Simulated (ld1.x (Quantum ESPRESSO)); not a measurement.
# An ultrasoft potential for nickel, from input to tests

Do these settings give a usable potential? It is generated, then checked for transferability, scattering, ghosts and hardness.

Method: ld1.x (Quantum ESPRESSO) 7.5, PBEsol, scalar-relativistic.

### Step 1. Settings

The settings as typed:

* element: nickel (Ni, Z = 28)
* type: ultrasoft
* frozen core: [Ne]
* valence charge: 18
* reference configuration: 3s2 3p6 3d8 4s1.5 4p0.5
* partial waves: 3s (bound): rcut 1.10, rcutus 1.25 bohr; 4s (bound): rcut 1.10, rcutus 1.25 bohr; 3p (bound): rcut 1.10, rcutus 1.15 bohr; 4p (bound): rcut 1.10, rcutus 1.15 bohr; 3d (bound): rcut 0.95, rcutus 1.10 bohr; 3d channel at 4.15 Ry: rcut 0.95, rcutus 1.10 bohr
* local potential: all-electron potential smoothed inside 1.10 bohr (lloc = -1)
* core correction: Bessel-smoothed model core inside 0.80 bohr
* augmentation charge: built from norm-conserving waves at rcut, not smoothed further

The nodes and maxima of the atom's own shells, from an earlier all-electron run, set the scale for the radii.

All-electron outer shells of the reference configuration (PBEsol, scalar-relativistic, ld1.x):

```tsv
shell	level (eV)	outermost node (bohr)	outermost maximum (bohr)
2s	-981.84	0.07	0.21
2p	-845.16	–	0.16
3s	-111.81	0.30	0.64
3p	-72.30	0.27	0.65
3d	-9.91	–	0.63
4s	-6.32	0.92	2.21
4p	-1.69	1.00	3.06
```

### Step 2. Generating the potential

Contents of Ni.in:

```
 &input
   title='Ni', zed=28., rel=1, dft='PBESOL', iswitch=3,
   config='[Ar] 3d8 4s1.5 4p0.5',
   nld=3, rlderiv=1.35, eminld=-10.0, emaxld=5.0, deld=0.04
 /
 &inputp
   pseudotype=3, tm=.true., lloc=-1, rcloc=1.10,
   nlcc=.true., new_core_ps=.true., rcore=0.80,
   file_pseudopw='Ni.UPF', file_wfcaegen='ae.wfc', file_wfcncgen='nc.wfc', file_beta='beta', file_chi='chi', file_wfcusgen='us.wfc'
 /
6
3S  1  0   2.00   0.00  1.10  1.25  0.0
4S  2  0   1.50   0.00  1.10  1.25  0.0
3P  2  1   6.00   0.00  1.10  1.15  0.0
4P  3  1   0.50   0.00  1.10  1.15  0.0
3D  3  2   8.00   0.00  0.95  1.10  0.0
3D  3  2   0.00   4.15  0.95  1.10  0.0
 &test
   configts(1)='3s2 3p6 3d8 4s1.5 4p0.5'
 /
```

On the command line:

```
$ ld1.x < Ni.in > Ni.out
```

The output, Ni.out (without the banner and most projector matrices):

```text
     Program LD1 v.7.5
     --------------------------- All-electron run ----------------------------

     Ni
     scalar relativistic calculation

     atomic number is 28.00
     dft =PBESOL   lsd =0 sic =0 latt =0  beta=0.20 tr2=1.0E-14
     Exchange-correlation= PBESOL
                           (   1   4  10   8   0   0   0)
     mesh =1195 r(mesh) =  98.77016 a.u. xmin = -7.00 dx = 0.01250
     1 Ry =  13.60569312 eV, c = 137.03599908

     n l     nl                  e(Ry)          e(Ha)          e(eV)
     1 0     1S 1( 2.00)      -603.0845      -301.5422     -8205.3822
     2 0     2S 1( 2.00)       -72.1642       -36.0821      -981.8440
     2 1     2P 1( 6.00)       -62.1178       -31.0589      -845.1557
     3 0     3S 1( 2.00)        -8.2182        -4.1091      -111.8142
     3 1     3P 1( 6.00)        -5.3136        -2.6568       -72.2945
     3 2     3D 1( 8.00)        -0.7286        -0.3643        -9.9137
     4 0     4S 1( 1.50)        -0.4648        -0.2324        -6.3238
     4 1     4P 1( 0.50)        -0.1241        -0.0621        -1.6889

     final scf error:  4.4E-15 reached in  29 iterations

     Etot =   -3038.306008 Ry,   -1519.153004 Ha,  -41338.259152 eV

     Ekin =    3080.167608 Ry,    1540.083804 Ha,   41907.815246 eV
     Encl =   -7293.322234 Ry,   -3646.661117 Ha,  -99230.704163 eV
     Eh   =    1298.585189 Ry,     649.292595 Ha,   17668.151582 eV
     Exc  =    -123.736571 Ry,     -61.868286 Ha,   -1683.521817 eV

     normalization and overlap integrals

     s(1S/1S) =  1.000000  <r> =   0.0541  <r2> =    0.0039  r(max) =   0.0353
     s(2S/2S) =  1.000000  <r> =   0.2451  <r2> =    0.0709  r(max) =   0.2055
     s(2P/2P) =  1.000000  <r> =   0.2154  <r2> =    0.0570  r(max) =   0.1641
     s(3S/3S) =  1.000000  <r> =   0.7407  <r2> =    0.6341  r(max) =   0.6410
     s(3P/3P) =  1.000000  <r> =   0.7791  <r2> =    0.7172  r(max) =   0.6491
     s(3D/3D) =  1.000000  <r> =   1.0056  <r2> =    1.3672  r(max) =   0.6331
     s(4S/4S) =  1.000000  <r> =   2.7527  <r2> =    8.8453  r(max) =   2.2096
     s(4P/4P) =  1.000000  <r> =   4.1520  <r2> =   20.9667  r(max) =   3.0581

     ------------------------ End of All-electron run ------------------------

     --------------------- Generating US pseudopotential ---------------------

      Generating local potential from pseudized AE potential:
      Matching radius rcloc =   1.1000

      Local pseudo, rcloc= 1.097 Estimated cut-off energy=    20.61 Ry

      Computing core charge for nlcc:

       r > 0.80 : true rho core
      Core charge pseudized with two Bessel functions
      Integrated core pseudo-charge :   0.22

      Wfc   3S  rcut= 1.097  Using Troullier-Martins method
      Wfc-us  3S rcutus= 1.243  Estimated cut-off energy=    35.11 Ry

      Wfc   4S  rcut= 1.097  Using Troullier-Martins method
      Wfc-us  4S rcutus= 1.243  Estimated cut-off energy=    71.78 Ry

      Wfc   3P  rcut= 1.097  Using Troullier-Martins method
      Wfc-us  3P rcutus= 1.153  Estimated cut-off energy=    62.24 Ry

      Wfc   4P  rcut= 1.097  Using Troullier-Martins method
      Wfc-us  4P rcutus= 1.153  Estimated cut-off energy=   110.95 Ry

      Wfc   3D  rcut= 0.944  Using Troullier-Martins method
      Wfc-us  3D rcutus= 1.097  Estimated cut-off energy=    95.25 Ry

      Wfc   3D  rcut= 0.944  Using Troullier-Martins method
      Wfc-us  3D rcutus= 1.097  Estimated cut-off energy=   161.64 Ry

     ------------------- End of pseudopotential generation -------------------

     [... the all-electron block is printed once more ...]


     Computing logarithmic derivative in   1.34860
     Computing logarithmic derivative in   1.34860
     Computing the partial wave expansion
     R is outside the sphere for l=    0 j= 0.00
     R is outside the sphere for l=    0 j= 0.00
     R is outside the sphere for l=    1 j= 0.00
     R is outside the sphere for l=    1 j= 0.00
     R is outside the sphere for l=    2 j= 0.00
     R is outside the sphere for l=    2 j= 0.00

     ---------------------- Testing the pseudopotential ----------------------

     Ni
     scalar relativistic calculation

     atomic number is 28.00   valence charge is 18.00
     dft =PBESOL   lsd =0 sic =0 latt =0  beta=0.20 tr2=1.0E-14
     mesh =1195 r(mesh) =  98.77016 xmin = -7.00 dx = 0.01250

     n l     nl             e AE (Ry)        e PS (Ry)    De AE-PS (Ry)
     1 0     3S   1( 2.00)       -8.21820       -8.37995        0.16176  !
     2 1     3P   1( 6.00)       -5.31355       -5.49672        0.18317  !
     3 2     3D   1( 8.00)       -0.72864       -0.91836        0.18971  !
     2 0     4S   1( 1.50)       -0.46479       -0.26746       -0.19733  !
     3 1     4P   1( 0.50)       -0.12413       -0.18448        0.06035  !

     eps = 9.5E-15  iter = 52

     Etot =   -3038.306008 Ry,   -1519.153004 Ha,  -41338.259152 eV
     Etotps =  -339.225465 Ry,    -169.612732 Ha,   -4615.397571 eV

     Ekin =     138.752169 Ry,      69.376085 Ha,    1887.819433 eV
     Encl =    -743.765349 Ry,    -371.882674 Ha,  -10119.443091 eV
     Ehrt =     291.184966 Ry,     145.592483 Ha,    3961.773283 eV
     Ecxc =     -33.176035 Ry,     -16.588018 Ha,    -451.382951 eV
     (Ecc =      -0.246059 Ry,      -0.123030 Ha,      -3.347806 eV)
     Epseu=       7.778785 Ry,       3.889392 Ha,     105.835755 eV

     ---------------------- End of pseudopotential test ----------------------
```

It took 4.5 s on 1 thread of Intel Xeon Platinum 8488C, shared host. This counts the later configuration tests of the new file too.

All-electron and pseudo partial waves u(r) = r·R(r), from the program's wave files:

```
r (bohr)    4p AE    4p PS
   0.062   0.0658  -0.0084
   0.125   0.1046  -0.0329
   0.188   0.0773  -0.0696
   0.250   0.0167  -0.1123
   0.312  -0.0499  -0.1554
   0.375  -0.1075  -0.1934
   0.438  -0.1483  -0.2206
   0.500  -0.1710  -0.2336
   0.562  -0.1779  -0.2321
   0.625  -0.1717  -0.2168
   0.688  -0.1551  -0.1900
   0.750  -0.1314  -0.1561
   0.812  -0.1026  -0.1180
   0.875  -0.0701  -0.0780
   0.938  -0.0356  -0.0388
   1.000  -0.0009  -0.0017
   1.062   0.0338   0.0338
   1.125   0.0686   0.0686
   1.188   0.1024   0.1024
   1.250   0.1345   0.1345
   1.312   0.1652   0.1652
   1.375   0.1948   0.1948
   1.438   0.2228   0.2228
   1.500   0.2488   0.2488
   1.562   0.2732   0.2732
   1.625   0.2965   0.2965
```

(Part 1 of 2 ends here.)
